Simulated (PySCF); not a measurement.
**C6H3FNO+: a tour of settings**

Aim: see how C6H3FNO+ (`N#Cc1ccc[o+]c1F`) answers to the choice of functional, basis, grid and SCF options, and what happens with inputs that are wrong on purpose.

The runs use PySCF 2.14.0, with density-fitted response routines of our own; the level of theory stands in each step. All values are computed, except where a source is named. Atoms are numbered from 0 throughout.

### 1 The molecule as given

12 atoms, charge 1, multiplicity 1; geometry from: GFN2-xTB.

Bonds of the start (Å): N0–C1 1.14, C1–C2 1.43, C2–C3 1.40, C3–C4 1.40, C4–C5 1.38, C5–O6 1.32, O6–C7 1.30, C7–F8 1.30, C7–C2 1.40, C3–H9 1.08, C4–H10 1.08, C5–H11 1.08.

### 2 Chemical shifts: PBE0/pcSseg-1

What the job is given:

```
{"job": {"kind": "nmr", "xc": "PBE0", "basis": "pcSseg-1"}, "charge": 1, "multiplicity": 1}
N      3.443197     0.681039    -0.146213
C      2.334800     0.414414    -0.095206
C      0.944281     0.104546    -0.033267
C     -0.045634     1.092096    -0.104177
C     -1.390682     0.720831    -0.037509
C     -1.699730    -0.613293     0.095515
O     -0.758365    -1.533173     0.159692
C      0.504866    -1.214725     0.100714
F      1.305465    -2.230026     0.175934
H      0.242521     2.130083    -0.209325
H     -2.173988     1.461763    -0.089235
H     -2.705532    -1.014240     0.157052
```

With the program's defaults for keys left out, this is: GIAO PBE0/pcSseg-1 NMR shielding, non-relativistic, gas phase.

Started as:

```sh
OMP_NUM_THREADS=1 python probes_run.py task.json out
```

One launch serves the whole session: the jobs run in the order shown.

The program printed:

```text
coarse grid: 11616 points
cycle   1  E = -459.1248613484  dE =  2.324e+00  |g| = 8.284e-01  |ddm| = 3.632e+00
cycle   2  E = -458.6480262442  dE =  4.768e-01  |g| = 1.681e+00  |ddm| = 2.365e+00
cycle   3  E = -459.2776996724  dE = -6.297e-01  |g| = 2.432e-01  |ddm| = 1.820e+00
cycle   4  E = -459.2863885071  dE = -8.689e-03  |g| = 1.282e-01  |ddm| = 2.307e-01
cycle   5  E = -459.2896795957  dE = -3.291e-03  |g| = 3.109e-02  |ddm| = 1.124e-01
cycle   6  E = -459.2898791680  dE = -1.996e-04  |g| = 1.145e-02  |ddm| = 3.024e-02
cycle   7  E = -459.2899053935  dE = -2.623e-05  |g| = 2.141e-03  |ddm| = 9.004e-03
cycle   8  E = -459.2899062725  dE = -8.790e-07  |g| = 8.266e-04  |ddm| = 2.164e-03
final grid: 117168 points
cycle   9  E = -459.3572875912  dE = -2.482e-05  |g| = 1.025e-02  |ddm| = 3.286e-02
cycle  10  E = -459.3572523034  dE =  3.529e-05  |g| = 1.702e-02  |ddm| = 1.772e-02
cycle  11  E = -459.3573067583  dE = -5.445e-05  |g| = 1.865e-03  |ddm| = 1.192e-02
cycle  12  E = -459.3573075287  dE = -7.704e-07  |g| = 6.155e-04  |ddm| = 1.858e-03
cycle  13  E = -459.3573076005  dE = -7.180e-08  |g| = 2.117e-04  |ddm| = 5.533e-04
cycle  14  E = -459.3573076083  dE = -7.814e-09  |g| = 9.944e-05  |ddm| = 2.347e-04
cycle  15  E = -459.3573076105  dE = -2.146e-09  |g| = 1.116e-05  |ddm| = 8.112e-05
cycle  16  E = -459.3573076105  dE = -2.399e-11  |g| = 3.356e-06  |ddm| = 1.318e-05
converged SCF energy = -459.3573076105

GIAO shielding tensors (ppm)
atom      isotropic    diamagn.    paramagn.     s11        s22        s33       span
  0 N     -110.572     336.008    -446.580   -273.716   -273.550    215.551    489.267
  1 C       77.844     256.053    -178.209    -31.250    -29.444    294.227    325.478
  2 C       76.782     263.547    -186.765     -4.671     72.695    162.323    166.994
  3 C        9.037     248.555    -239.518   -108.773    -39.265    175.148    283.922
  4 C       54.002     257.172    -203.170    -57.206     37.422    181.791    238.996
  5 C       16.667     250.257    -233.591    -87.340     20.699    116.640    203.979
  6 O        1.719     392.880    -391.161   -201.252    -92.748    299.156    500.407
  7 C        7.184     247.920    -240.735    -69.284     13.647     77.189    146.473
  8 F      184.148     467.816    -283.668     47.480    202.288    302.675    255.195
  9 H       21.919      29.143      -7.223     19.434     19.717     26.607      7.172
 10 H       22.950      28.261      -5.311     20.472     22.846     25.531      5.059
 11 H       22.411      26.167      -3.757     18.143     24.223     24.866      6.724
```

Run time: 60 s. Hardware: 1 thread, shared host.

The references, computed at this level on geometries of the same kind, shield at (ppm): 1H TMS 31.72, 13C TMS 186.9, 19F CFCl3 170.9, 15N NH3 267.7, 17O H2O 336.1. Their shielding less the atom's gives the shift. The references are single molecules in the gas phase, so shifts against H2O, NH3 or PH3 are not on the usual liquid scales.

```csv
atoms,environment,σ (ppm),δ (ppm)
C7,aromatic carbon bearing fluorine,7.2,179.7
C3,aromatic CH,9.0,177.9
C5,aromatic CH next to the ring oxygen,16.7,170.3
C4,aromatic CH,54.0,132.9
C2,substituted aromatic carbon,76.8,110.1
C1,nitrile carbon,77.8,109.1
H9,hydrogen on an aromatic CH,21.92,9.80
H11,hydrogen on an aromatic CH next to the ring oxygen,22.41,9.31
H10,hydrogen on an aromatic CH,22.95,8.77
N0,nitrile nitrogen,-110.6,378.3
O6,aromatic ring oxygen,1.7,334.4
F8,aryl fluorine,184.1,-13.2
```

Charges from the same density, by scheme (e):

```csv
atoms,Mulliken,IAO,Hirshfeld,ESP fit
N0,-0.12,-0.09,-0.09,-0.28
C1,0.22,0.12,0.09,0.37
C2,-0.46,-0.07,0.04,-0.39
C3,0.21,0.00,0.08,0.33
C4,-0.15,-0.15,0.01,-0.46
C5,0.32,0.15,0.16,0.36
O6,-0.29,-0.12,0.04,-0.24
C7,0.84,0.59,0.28,0.78
F8,-0.13,-0.14,0.04,-0.10
```

Mayer bond orders: N0–C1 2.96, C1–C2 1.03, C2–C3 1.33, C3–C4 1.35, C4–C5 1.52, C5–O6 1.09, O6–C7 1.14, C7–F8 1.13, C7–C2 1.34.

Ring of atoms C2, C3, C4, C5, O6, C7: NICS(0) -7.3, NICS(1) -9.2, NICS(1)zz -21.0 ppm.

### 3 Ultraviolet spectrum: PBE0/def2-SVPD

Settings changed since step 2:

```diff
@@ -1,2 +1,2 @@
-{"job": {"kind": "nmr", "xc": "PBE0", "basis": "pcSseg-1"}, "charge": 1, "multiplicity": 1}
+{"job": {"kind": "uv", "xc": "PBE0", "basis": "def2-SVPD", "nstates": 6, "ntriplets": 2}, "charge": 1, "multiplicity": 1}
 N      3.443197     0.681039    -0.146213
```

Level: TDDFT PBE0/def2-SVPD, vertical, gas phase, core orbitals frozen in the response.

The program printed:

```text
coarse grid: 11616 points
cycle   1  E = -458.8611830919  dE =  2.251e+00  |g| = 8.027e-01  |ddm| = 8.254e+00
cycle   2  E = -458.3982242418  dE =  4.630e-01  |g| = 1.628e+00  |ddm| = 4.602e+00
cycle   3  E = -459.0106108600  dE = -6.124e-01  |g| = 2.419e-01  |ddm| = 3.485e+00
cycle   4  E = -459.0199785889  dE = -9.368e-03  |g| = 1.196e-01  |ddm| = 5.185e-01
cycle   5  E = -459.0228786753  dE = -2.900e-03  |g| = 3.165e-02  |ddm| = 2.017e-01
cycle   6  E = -459.0230972806  dE = -2.186e-04  |g| = 1.181e-02  |ddm| = 7.833e-02
cycle   7  E = -459.0231265134  dE = -2.923e-05  |g| = 2.104e-03  |ddm| = 2.034e-02
cycle   8  E = -459.0231274080  dE = -8.946e-07  |g| = 7.984e-04  |ddm| = 5.099e-03
final grid: 117168 points
cycle   9  E = -459.0899215735  dE = -2.373e-05  |g| = 9.456e-03  |ddm| = 1.624e-01
cycle  10  E = -459.0898902885  dE =  3.128e-05  |g| = 1.566e-02  |ddm| = 4.645e-02
cycle  11  E = -459.0899389186  dE = -4.863e-05  |g| = 1.751e-03  |ddm| = 2.720e-02
cycle  12  E = -459.0899396300  dE = -7.114e-07  |g| = 5.605e-04  |ddm| = 4.455e-03
cycle  13  E = -459.0899396926  dE = -6.261e-08  |g| = 1.876e-04  |ddm| = 1.022e-03
cycle  14  E = -459.0899396990  dE = -6.356e-09  |g| = 8.676e-05  |ddm| = 4.840e-04
cycle  15  E = -459.0899397006  dE = -1.691e-09  |g| = 1.159e-05  |ddm| = 1.609e-04
cycle  16  E = -459.0899397007  dE = -2.831e-11  |g| = 3.029e-06  |ddm| = 3.831e-05
converged SCF energy = -459.0899397007

Static polarisability (au): isotropic 71.334, principal 38.686 70.366 104.950

Singlet excitations
state   eV       nm        f      main configurations
  1   4.4646    277.7   0.12597   H->L 0.96
  2   4.8938    253.3   0.00003   H-1->L 0.98
  3   5.3304    232.6   0.00039   H-2->L 0.99
  4   5.5357    224.0   0.00795   H-3->L 0.61, H->L+1 0.36
  5   5.8607    211.6   0.00000   H-1->L+1 0.96
  6   5.9450    208.6   0.26925   H->L+1 0.54, H-3->L 0.33

Triplet excitations (Tamm-Dancoff, eV): 3.1265 4.0151
```

Wall time 81 s (1 thread, shared host).

Frontier orbitals and where they lie:

```csv
orbital,eV,atoms
HOMO−3,-15.21,"C4 26 %, C3 14 %, N0 14 %"
HOMO−2,-15.00,"N0 82 %, C1 16 %"
HOMO−1,-14.80,"N0 49 %, C1 41 %, C2 5 %"
HOMO,-13.87,"N0 27 %, C1 18 %, C2 12 %"
LUMO,-8.75,"C3 28 %, C5 19 %, O6 16 %"
LUMO+1,-7.47,"C7 23 %, C2 16 %, C4 15 %"
LUMO+2,-4.29,"C4 22 %, N0 15 %, C1 13 %"
```

With each of the 6 states as a Gaussian band of 0.4 eV half-width at 1/e, the curve within the window shown has maxima at 278 nm (ε 5,100), 209 nm (ε 11,000) L/(mol cm). Beyond the last state computed it falls off for lack of states. The curve at chosen wavelengths:

(nm, ε (L/mol/cm)): (199, 6226), (204, 9579), (209, 11016), (214, 9875), (219, 7171), (223, 4891), (228, 2677), (233, 1351), (238, 739), (243, 631), (248, 913), (253, 1527), (258, 2395), (262, 3178), (267, 4102), (272, 4785), (277, 5090), (282, 4985), (287, 4532), (292, 3854), (297, 3087), (301, 2486), (306, 1815), (311, 1268), (316, 851), (321, 552)

Further results of this job:

```csv
property,computed
polarisability (Å³),10.57
HOMO–LUMO gap (eV),5.12
−ε(HOMO) (eV),13.87
```

### 4 Chemical shifts: B97-D/cc-pVDZ

Settings changed since step 3:

```diff
@@ -1,2 +1,2 @@
-{"job": {"kind": "uv", "xc": "PBE0", "basis": "def2-SVPD", "nstates": 6, "ntriplets": 2}, "charge": 1, "multiplicity": 1}
+{"job": {"kind": "nmr", "xc": "B97-D", "basis": "cc-pVDZ", "pop": false}, "charge": 1, "multiplicity": 1}
 N      3.443197     0.681039    -0.146213
```

With the program's defaults for keys left out, this is: GIAO B97-D/cc-pVDZ NMR shielding, non-relativistic, gas phase.

The program printed:

```text
coarse grid: 11616 points
cycle   1  E = -459.4589998727  dE =  2.040e+00  |g| = 8.754e-01  |ddm| = 7.792e+00
cycle   2  E = -455.4756783851  dE =  3.983e+00  |g| = 3.076e+00  |ddm| = 5.381e+00
cycle   3  E = -459.3812286297  dE = -3.906e+00  |g| = 1.010e+00  |ddm| = 4.926e+00
cycle   4  E = -459.6215811574  dE = -2.404e-01  |g| = 2.033e-01  |ddm| = 1.206e+00
cycle   5  E = -459.6255121082  dE = -3.931e-03  |g| = 2.166e-01  |ddm| = 5.695e-01
cycle   6  E = -459.6358223932  dE = -1.031e-02  |g| = 4.217e-02  |ddm| = 3.035e-01
cycle   7  E = -459.6361156518  dE = -2.933e-04  |g| = 2.460e-02  |ddm| = 8.955e-02
cycle   8  E = -459.6362357139  dE = -1.201e-04  |g| = 9.957e-03  |ddm| = 4.247e-02
cycle   9  E = -459.6362592798  dE = -2.357e-05  |g| = 4.283e-03  |ddm| = 1.814e-02
cycle  10  E = -459.6362635283  dE = -4.248e-06  |g| = 1.329e-03  |ddm| = 5.383e-03
final grid: 117168 points
cycle  11  E = -459.6438987193  dE = -3.253e-05  |g| = 1.854e-02  |ddm| = 8.276e-02
cycle  12  E = -459.6436731219  dE =  2.256e-04  |g| = 3.945e-02  |ddm| = 7.767e-02
cycle  13  E = -459.6439562141  dE = -2.831e-04  |g| = 3.857e-03  |ddm| = 5.529e-02
cycle  14  E = -459.6439599393  dE = -3.725e-06  |g| = 1.116e-03  |ddm| = 6.821e-03
cycle  15  E = -459.6439601846  dE = -2.453e-07  |g| = 4.737e-04  |ddm| = 1.701e-03
cycle  16  E = -459.6439602338  dE = -4.916e-08  |g| = 1.458e-04  |ddm| = 8.497e-04
cycle  17  E = -459.6439602392  dE = -5.466e-09  |g| = 3.934e-05  |ddm| = 2.501e-04
cycle  18  E = -459.6439602395  dE = -3.047e-10  |g| = 1.444e-05  |ddm| = 7.263e-05
converged SCF energy = -459.6439602395

GIAO shielding tensors (ppm)
atom      isotropic    diamagn.    paramagn.     s11        s22        s33       span
  0 N      -61.374     339.081    -400.455   -210.308   -193.590    219.777    430.085
  1 C       97.187     264.848    -167.661      3.585      6.365    281.610    278.025
  2 C       90.267     258.805    -168.539     23.885     82.323    164.592    140.707
  3 C       36.468     252.657    -216.189    -65.876     -5.937    181.218    247.095
  4 C       72.125     255.964    -183.839    -25.430     55.725    186.080    211.511
  5 C       41.622     256.151    -214.529    -45.355     42.213    128.007    173.362
  6 O       37.849     391.766    -353.918   -147.512    -44.203    305.260    452.773
  7 C       30.186     256.462    -226.275    -30.218     31.668     89.110    119.328
  8 F      192.965     466.532    -273.567     70.506    194.817    313.574    243.068
  9 H       22.718      30.113      -7.394     20.269     20.588     27.298      7.029
 10 H       23.604      28.887      -5.283     21.485     22.824     26.502      5.017
 11 H       22.891      27.605      -4.714     18.752     24.431     25.491      6.739
```

Run time: 76 s. Hardware: 1 thread, shared host.

This run: δ C7 164.1, C3 157.8, C5 152.6, C4 122.1, H9 9.15, H11 8.97 ppm.

### 5 Ultraviolet spectrum: PBE0/def2-SVPD

Settings changed since step 4:

```diff
@@ -1,4 +1,4 @@
-{"job": {"kind": "nmr", "xc": "B97-D", "basis": "cc-pVDZ", "pop": false}, "charge": 1, "multiplicity": 1}
+{"job": {"kind": "uv", "xc": "PBE0", "basis": "def2-SVPD", "nstates": 3, "ntriplets": 0, "tda": true, "scf": {"max_cycle": 87}}, "charge": 1, "multiplicity": 1}
 N      3.443197     0.681039    -0.146213
-C      2.334800     0.414414    -0.095206
+C      0.118006    -0.118836     0.006808
 C      0.944281     0.104546    -0.033267
```

With the program's defaults for keys left out, this is: TDA PBE0/def2-SVPD, vertical, gas phase, core orbitals frozen in the response.

The program printed:

```text
final grid: 117168 points
cycle   1  E = -456.8276376363  dE =  5.959e+00  |g| = 1.052e+00  |ddm| = 1.619e+02
cycle   2  E = -453.1612517385  dE =  3.666e+00  |g| = 2.580e+00  |ddm| = 5.902e+01
cycle   3  E = -456.6287069544  dE = -3.467e+00  |g| = 1.309e+00  |ddm| = 2.072e+01
cycle   4  E = -456.6355963946  dE = -6.889e-03  |g| = 1.167e+00  |ddm| = 8.875e+00
cycle   5  E = -456.8934113821  dE = -2.578e-01  |g| = 8.344e-01  |ddm| = 1.011e+01
cycle   6  E = -456.9605455821  dE = -6.713e-02  |g| = 7.395e-01  |ddm| = 8.798e+00
cycle   7  E = -457.0543791337  dE = -9.383e-02  |g| = 5.779e-01  |ddm| = 3.583e+00
cycle   8  E = -456.8812714311  dE =  1.731e-01  |g| = 8.453e-01  |ddm| = 8.379e+00
cycle   9  E = -456.8694340919  dE =  1.184e-02  |g| = 8.581e-01  |ddm| = 7.333e-01
cycle  10  E = -456.8537093099  dE =  1.572e-02  |g| = 8.869e-01  |ddm| = 4.883e-01
[... 67 cycles left out ...]
cycle  78  E = -457.2971655159  dE = -1.078e-06  |g| = 1.380e-03  |ddm| = 1.211e-02
cycle  79  E = -457.2971646945  dE =  8.214e-07  |g| = 1.508e-03  |ddm| = 3.671e-03
cycle  80  E = -457.2971645688  dE =  1.257e-07  |g| = 1.567e-03  |ddm| = 5.618e-04
cycle  81  E = -457.2971650661  dE = -4.974e-07  |g| = 1.788e-03  |ddm| = 4.446e-03
cycle  82  E = -457.2971697144  dE = -4.648e-06  |g| = 1.485e-03  |ddm| = 2.258e-02
cycle  83  E = -457.2971720162  dE = -2.302e-06  |g| = 1.511e-03  |ddm| = 1.302e-02
cycle  84  E = -457.2971592227  dE =  1.279e-05  |g| = 6.286e-04  |ddm| = 7.060e-02
cycle  85  E = -457.2971710100  dE = -1.179e-05  |g| = 8.571e-04  |ddm| = 6.399e-02
cycle  86  E = -457.2971675622  dE =  3.448e-06  |g| = 8.861e-04  |ddm| = 1.755e-02
cycle  87  E = -457.2971655641  dE =  1.998e-06  |g| = 5.224e-04  |ddm| = 1.444e-02
SCF not converged, last energy = -457.2971655641
```

Wall time 5.1 min (1 thread, shared host).

**What went wrong.** After 87 cycles the gradient is still 5.2e-04, on a distorted geometry. Numbers printed on the way are no properties of the molecule.

### 6 NMR shieldings: BP86/ANO-RCC-VDZP

Settings changed since step 5:

```diff
@@ -1,4 +1,4 @@
-{"job": {"kind": "uv", "xc": "PBE0", "basis": "def2-SVPD", "nstates": 3, "ntriplets": 0, "tda": true, "scf": {"max_cycle": 87}}, "charge": 1, "multiplicity": 1}
+{"job": {"kind": "nmr", "xc": "BP86", "basis": "ANO-RCC-VDZP", "pop": false}, "charge": 1, "multiplicity": 1}
 N      3.443197     0.681039    -0.146213
-C      0.118006    -0.118836     0.006808
+C      2.334800     0.414414    -0.095206
 C      0.944281     0.104546    -0.033267
```

Method: GIAO BP86/ANO-RCC-VDZP NMR shielding, non-relativistic, gas phase.

The program printed:

```text
coarse grid: 11616 points
cycle   1  E = -459.9028898763  dE =  2.036e+00  |g| = 8.188e-01  |ddm| = 5.441e+00
cycle   2  E = -455.9876505087  dE =  3.915e+00  |g| = 3.045e+00  |ddm| = 4.304e+00
cycle   3  E = -459.8215640517  dE = -3.834e+00  |g| = 9.895e-01  |ddm| = 4.240e+00
cycle   4  E = -460.0507629971  dE = -2.292e-01  |g| = 1.916e-01  |ddm| = 8.074e-01
cycle   5  E = -460.0531343879  dE = -2.371e-03  |g| = 2.157e-01  |ddm| = 3.623e-01
cycle   6  E = -460.0630821071  dE = -9.948e-03  |g| = 4.983e-02  |ddm| = 2.104e-01
cycle   7  E = -460.0634608745  dE = -3.788e-04  |g| = 2.912e-02  |ddm| = 7.481e-02
cycle   8  E = -460.0636451690  dE = -1.843e-04  |g| = 1.088e-02  |ddm| = 3.820e-02
cycle   9  E = -460.0636746991  dE = -2.953e-05  |g| = 4.076e-03  |ddm| = 1.371e-02
cycle  10  E = -460.0636775807  dE = -2.882e-06  |g| = 1.730e-03  |ddm| = 3.860e-03
final grid: 117168 points
cycle  11  E = -460.0560350168  dE = -4.190e-05  |g| = 8.620e-03  |ddm| = 4.541e-02
cycle  12  E = -460.0559290540  dE =  1.060e-04  |g| = 2.337e-02  |ddm| = 3.138e-02
cycle  13  E = -460.0560490106  dE = -1.200e-04  |g| = 3.518e-03  |ddm| = 2.374e-02
cycle  14  E = -460.0560516101  dE = -2.599e-06  |g| = 1.319e-03  |ddm| = 3.738e-03
cycle  15  E = -460.0560520045  dE = -3.945e-07  |g| = 3.203e-04  |ddm| = 1.332e-03
cycle  16  E = -460.0560519939  dE =  1.061e-08  |g| = 1.441e-04  |ddm| = 5.360e-04
cycle  17  E = -460.0560519997  dE = -5.753e-09  |g| = 3.010e-05  |ddm| = 1.782e-04
cycle  18  E = -460.0560519999  dE = -1.965e-10  |g| = 1.290e-05  |ddm| = 4.265e-05
converged SCF energy = -460.0560519999

GIAO shielding tensors (ppm)
atom      isotropic    diamagn.    paramagn.     s11        s22        s33       span
  0 N      -89.013     332.099    -421.111   -247.457   -227.164    207.583    455.039
  1 C       85.778     262.326    -176.549    -13.251    -11.178    281.763    295.013
  2 C       81.259     260.440    -179.181      6.947     74.380    162.450    155.503
  3 C       20.588     252.853    -232.265    -88.295    -25.633    175.692    263.987
  4 C       60.037     253.998    -193.961    -44.652     40.782    183.981    228.633
  5 C       27.176     251.591    -224.415    -66.039     30.067    117.501    183.540
  6 O       19.852     388.084    -368.232   -179.247    -67.991    306.796    486.043
  7 C       14.899     257.591    -242.692    -49.099     18.243     75.554    124.654
  8 F      184.221     464.831    -280.611     62.503    181.667    308.492    245.989
  9 H       22.040      31.243      -9.204     19.638     20.146     26.335      6.697
 10 H       22.942      29.642      -6.700     21.073     22.215     25.537      4.465
 11 H       22.306      28.603      -6.297     18.462     23.816     24.641      6.179
```

It took 4.3 min on 1 thread, shared host.

In short: δ C7 171.0, C3 165.3, C5 158.7, C4 125.9, H9 9.73, H11 9.46 ppm.

### 7 Run by run: NMR shifts

Shifts (ppm) of some atoms, chosen among heavy atoms and hydrogens apart, with basis size and wall time:

```csv
run,C3,C5,H9,H10,N0,O6,F8,functions,time
PBE0/pcSseg-1,177.9,170.3,9.80,8.77,378.3,334.4,-13.2,168,60 s
B97-D/cc-pVDZ,157.8,152.6,9.15,8.26,331.2,301.7,-19.6,141,76 s
BP86/ANO-RCC-VDZP,165.3,158.7,9.73,8.82,362.0,311.4,-36.4,141,4.3 min
```

### 8 Results

| quantity | value |
| --- | --- |
| 13C shifts against TMS (PBE0/pcSseg-1) | 179.7, 177.9, 170.3, 132.9, 110.1, 109.1 ppm |
| 1H shifts against TMS (PBE0/pcSseg-1) | 9.80, 9.31, 8.77 ppm |
| 15N shifts against NH3 (PBE0/pcSseg-1) | 378.3 ppm |
| 17O shifts against H2O (PBE0/pcSseg-1) | 334.4 ppm |
| 19F shifts against CFCl3 (PBE0/pcSseg-1) | -13.2 ppm |
| lowest singlet (PBE0/def2-SVPD) | 4.46 eV (278 nm), f = 0.126 |
| brightest single state of those computed | state 6, 5.95 eV, f = 0.269 |
| lowest triplet | 3.13 eV |
| range of the shift of N0 | 331.2 to 378.3 ppm |
| property runs in this session | 5, of which 1 failed and 0 gave unsound results |

**Reading.** Single values in the summary come from the first run of each kind that ended normally (PBE0/pcSseg-1; PBE0/def2-SVPD), which need not be the best level. NICS(1)zz of -21 ppm above the planar ring from C2 marks a diatropic (aromatic) ring current. The lowest singlet, at 4.46 eV, is HOMO→LUMO 0.96 and is bright; of the 6 states computed, the strongest absorption comes from state 6 at 5.95 eV (the last computed, so partners may be missing). The lowest triplet lies 1.34 eV below the lowest singlet (triplets in Tamm-Dancoff, singlets in full TDDFT). Across the 3 runs the shift of N0 moves most, between 331.2 (B97-D/cc-pVDZ) and 378.3 ppm (PBE0/pcSseg-1).
